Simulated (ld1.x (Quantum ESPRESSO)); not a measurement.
# Cm: related potentials compared, part 2 of 4

One potential is built and tested. Then a few of its settings are changed, to learn what that costs or gains.

ld1.x (Quantum ESPRESSO) 7.5; first potential revPBE, fully relativistic. The steps go on from the part before.

## Step 3: Testing the new file in other configurations

Cm.test.in reads:

```
 &input
   title='Cm', zed=96., rel=2, dft='REVPBE', iswitch=2,
   config='[Rn] 5f7 6d0 7s0 7p0', rel_dist='average'
 /
 &test
   file_pseudo='Cm.UPF', nconf=8,
   configts(1)='5f7 6s2 6p6 6d0 7s0 7p0',
   configts(2)='5f7 6s2 6p6 6d1 7s2 7p0',
   configts(3)='5f7 6s2 6p6 6d1 7s1 7p0',
   configts(4)='5f7 6s2 6p6 6d1 7s0 7p0',
   configts(5)='5f8 6s2 6p6 6d0 7s1 7p0',
   configts(6)='5f7 6s2 6p6 6d0 7s2 7p1',
   configts(7)='5f7 6s2 6p6 6d1 7s0 7p1',
   configts(8)='5f8 6s2 6p6 6d0 7s2 7p0'
 /
```

The run is started by

```bash
$ ld1.x < Cm.test.in > Cm.test.out
```

Cm.test.out, the pseudopotential blocks:

```text
     ---------------------- Testing the pseudopotential ----------------------

     Cm
     dirac relativistic calculation

     atomic number is 96.00   valence charge is 18.00
     dft =SLA  PW   REVX PBC   lsd =0 sic =0 latt =0  beta=0.20 tr2=1.0E-14
     mesh =1295 r(mesh) = 100.54967 xmin = -7.00 dx = 0.01250

     n l  j  nl             e AE (Ry)       e PS (Ry)    De AE-PS (Ry)
     4 3 2.5 5F   1( 3.00)       -2.29199       -2.29200        0.00000
     4 3 3.5 5F   1( 4.00)       -2.18738       -2.18739        0.00001
     1 0 0.5 6S   1( 2.00)       -5.85248       -5.85248        0.00000
     2 1 0.5 6P   1( 2.00)       -4.32143       -4.32143        0.00000
     2 1 1.5 6P   1( 4.00)       -3.42505       -3.42505        0.00000
     3 2 1.5 6D   1( 0.00)       -1.73190       -1.73190        0.00000
     3 2 2.5 6D   1( 0.00)       -1.65935       -1.65935        0.00000
     2 0 0.5 7S   1( 0.00)       -1.70351       -1.70351       -0.00000
     3 1 0.5 7P   1( 0.00)       -1.34429       -1.34429       -0.00000
     3 1 1.5 7P   1( 0.00)       -1.19163       -1.19163        0.00000

     eps = 3.0E-15  iter = 11

     Etot =  -62731.138661 Ry,  -31365.569330 Ha, -853500.621877 eV
     Etotps = -1196.915725 Ry,    -598.457863 Ha,  -16284.868049 eV

     Ekin =     402.065881 Ry,     201.032941 Ha,    5470.384999 eV
     Encl =    -707.032368 Ry,    -353.516184 Ha,   -9619.665430 eV
     Ehrt =     145.141146 Ry,      72.570573 Ha,    1974.745892 eV
     Ecxc =   -1037.090384 Ry,    -518.545192 Ha,  -14110.333509 eV
     (Ecc =     -23.876805 Ry,     -11.938403 Ha,    -324.860488 eV)

     ---------------------- End of pseudopotential test ----------------------

     ---------------------- Testing the pseudopotential ----------------------

     Cm
     [...]
     n l  j  nl             e AE (Ry)       e PS (Ry)    De AE-PS (Ry)
     4 3 2.5 5F   1( 3.00)       -0.54367       -0.56998        0.02631  !
     4 3 3.5 5F   1( 4.00)       -0.44118       -0.46599        0.02481  !
     1 0 0.5 6S   1( 2.00)       -4.09361       -4.07023       -0.02339  !
     2 1 0.5 6P   1( 2.00)       -2.57170       -2.59434        0.02264  !
     2 1 1.5 6P   1( 4.00)       -1.69946       -1.70656        0.00711  !
     3 2 1.5 6D   1( 0.40)       -0.17086       -0.17323        0.00237
     3 2 2.5 6D   1( 0.60)       -0.12895       -0.13005        0.00110
     2 0 0.5 7S   1( 2.00)       -0.32921       -0.32775       -0.00146
     3 1 0.5 7P   1( 0.00)       -0.11681       -0.11896        0.00215
     3 1 1.5 7P   1( 0.00)       -0.07097       -0.06863       -0.00234

     eps = 5.4E-15  iter = 30

     Etot =  -62733.958747 Ry,  -31366.979373 Ha, -853538.991096 eV
     Etotps = -1199.734358 Ry,    -599.867179 Ha,  -16323.217500 eV
     dEtot_ae =      -2.820086 Ry
     dEtot_ps =      -2.818633 Ry,   Delta E=      -0.001453 Ry

     [...]
     ---------------------- End of pseudopotential test ----------------------

     ---------------------- Testing the pseudopotential ----------------------

     Cm
     [...]
     n l  j  nl             e AE (Ry)       e PS (Ry)    De AE-PS (Ry)
     4 3 2.5 5F   1( 3.00)       -1.01212       -1.02256        0.01045  !
     4 3 3.5 5F   1( 4.00)       -0.90937       -0.91922        0.00985  !
     1 0 0.5 6S   1( 2.00)       -4.56353       -4.55476       -0.00877  !
     2 1 0.5 6P   1( 2.00)       -3.04200       -3.05054        0.00854  !
     2 1 1.5 6P   1( 4.00)       -2.16878       -2.17118        0.00240
     3 2 1.5 6D   1( 0.40)       -0.60093       -0.60182        0.00089
     3 2 2.5 6D   1( 0.60)       -0.54944       -0.54982        0.00037
     2 0 0.5 7S   1( 1.00)       -0.71829       -0.71741       -0.00089
     3 1 0.5 7P   1( 0.00)       -0.45832       -0.45954        0.00121
     3 1 1.5 7P   1( 0.00)       -0.38053       -0.37828       -0.00226

     eps = 5.6E-15  iter = 31

     Etot =  -62733.439262 Ry,  -31366.719631 Ha, -853531.923149 eV
     Etotps = -1199.216129 Ry,    -599.608065 Ha,  -16316.166640 eV
     dEtot_ae =      -2.300601 Ry
     dEtot_ps =      -2.300404 Ry,   Delta E=      -0.000197 Ry

     [...]
     ---------------------- End of pseudopotential test ----------------------

     ---------------------- Testing the pseudopotential ----------------------

     Cm
     [...]
     n l  j  nl             e AE (Ry)       e PS (Ry)    De AE-PS (Ry)
     4 3 2.5 5F   1( 3.00)       -1.55634       -1.54877       -0.00757  !
     4 3 3.5 5F   1( 4.00)       -1.45308       -1.44591       -0.00717  !
     1 0 0.5 6S   1( 2.00)       -5.11058       -5.11747        0.00689  !
     2 1 0.5 6P   1( 2.00)       -3.58803       -3.58143       -0.00659  !
     2 1 1.5 6P   1( 4.00)       -2.71017       -2.70864       -0.00153
     3 2 1.5 6D   1( 0.40)       -1.09482       -1.09421       -0.00061
     3 2 2.5 6D   1( 0.60)       -1.03449       -1.03433       -0.00016
     2 0 0.5 7S   1( 0.00)       -1.15649       -1.15762        0.00113
     3 1 0.5 7P   1( 0.00)       -0.85404       -0.85347       -0.00056
     3 1 1.5 7P   1( 0.00)       -0.74598       -0.74911        0.00313

     eps = 1.1E-15  iter = 26

     Etot =  -62732.506519 Ry,  -31366.253260 Ha, -853519.232537 eV
     Etotps = -1198.283374 Ry,    -599.141687 Ha,  -16303.475857 eV
     dEtot_ae =      -1.367858 Ry
     dEtot_ps =      -1.367649 Ry,   Delta E=      -0.000210 Ry

     [...]
     ---------------------- End of pseudopotential test ----------------------
```

4 tests gave no usable energy difference (5f8 6s2 6p6 6d0 7s1 7p0; 5f7 6s2 6p6 6d0 7s2 7p1; 5f7 6s2 6p6 6d1 7s0 7p1; 5f8 6s2 6p6 6d0 7s2 7p0); the test run stopped with "negative rho".

Energies count from the reference configuration 5f7 6s2 6p6 6d0 7s0 7p0; the error is all-electron less pseudo.

| valence configuration | charge | ΔE all-electron (eV) | error AE − PS (meV) |
| --- | --- | --- | --- |
| 5f7 6s2 6p6 6d1 7s2 7p0 | 0 | -38.369 | -20 |
| 5f7 6s2 6p6 6d1 7s1 7p0 | +1 | -31.301 | -2.7 |
| 5f7 6s2 6p6 6d1 7s0 7p0 | +2 | -18.611 | -2.9 |

## Step 4: Scattering by logarithmic derivatives

Taken from the files of the generation run. The phase is arctan(r·u′/u) with u = r·R, unwrapped, with energies in Ry. A pole is an energy at which the radial function vanishes at the test radius. The pseudo phase is shifted by a multiple of π to meet the all-electron one at the reference energy. Levels narrower than the energy grid can be missing from the poles. The last column is the largest difference on the grid between −1 and +1 Ry.

```tsv
channel	radius (bohr)	reference (Ry)	poles AE	poles PS	window around the reference with phases within 0.05 rad (Ry)	largest difference near zero (rad)
s	3.02	-1.70	-5.82, 0.40	-5.82, 0.34, 4.63	below 1.9	0.010
p1/2	3.02	-1.34	-4.25, 1.48	-4.25, 1.03	below 1.2	0.038
p3/2	3.02	-1.19	-3.24, 2.52	-3.24, 2.66	the whole range	0.009
d3/2	3.02	-1.73	-1.06, 4.77	-1.06	below 1.4	0.004
d5/2	3.02	-1.66	-0.90	-0.90	below 1.6	0.002
f5/2	3.02	-2.29	-2.25, 2.02	-2.25, 2.03	below 4.6	0.000
f7/2	3.02	-2.19	-2.13, 2.09	-2.13, 2.10	below 4.6	0.000
```

Phases (rad) along the scan:

| E (Ry) | p1/2 AE | p1/2 PS | p3/2 AE | p3/2 PS |
| --- | --- | --- | --- | --- |
| -8.00 | 1.432 | 1.431 | 1.432 | 1.432 |
| -7.52 | 1.425 | 1.424 | 1.425 | 1.425 |
| -7.04 | 1.417 | 1.417 | 1.417 | 1.418 |
| -6.56 | 1.408 | 1.407 | 1.408 | 1.409 |
| -6.08 | 1.396 | 1.395 | 1.397 | 1.397 |
| -5.60 | 1.379 | 1.378 | 1.383 | 1.383 |
| -5.12 | 1.352 | 1.351 | 1.363 | 1.363 |
| -4.64 | 1.262 | 1.260 | 1.331 | 1.331 |
| -4.16 | -1.653 | -1.654 | 1.263 | 1.264 |
| -3.68 | -1.764 | -1.765 | 0.796 | 0.797 |
| -3.20 | -1.814 | -1.815 | -1.597 | -1.597 |
| -2.72 | -1.871 | -1.873 | -1.737 | -1.737 |
| -2.24 | -1.959 | -1.961 | -1.812 | -1.811 |
| -1.76 | -2.138 | -2.139 | -1.896 | -1.896 |
| -1.28 | -2.644 | -2.644 | -2.039 | -2.039 |
| -0.80 | -3.789 | -3.803 | -2.382 | -2.381 |
| -0.32 | -4.338 | -4.358 | -3.370 | -3.362 |
| 0.16 | -4.528 | -4.552 | -4.182 | -4.174 |
| 0.64 | -4.621 | -4.653 | -4.449 | -4.442 |
| 1.12 | -4.679 | -4.726 | -4.566 | -4.560 |
| 1.60 | -4.723 | -4.796 | -4.634 | -4.627 |
| 2.08 | -4.759 | -4.896 | -4.679 | -4.672 |
| 2.56 | -4.795 | -5.145 | -4.715 | -4.706 |
| 3.04 | -4.836 | -6.580 | -4.746 | -4.735 |
| 3.52 | -4.889 | -7.504 | -4.776 | -4.763 |
| 4.00 | -4.971 | -7.677 | -4.809 | -4.792 |
| 4.48 | -5.140 | -7.748 | -4.849 | -4.826 |
| 4.96 | -5.667 | -7.790 | -4.906 | -4.875 |

(Continued in part 3 of 4.)

Time and hardware: 3 timed runs behind this needed 3.3 to 5.9 s of wall time each, on one thread (processor not recorded).
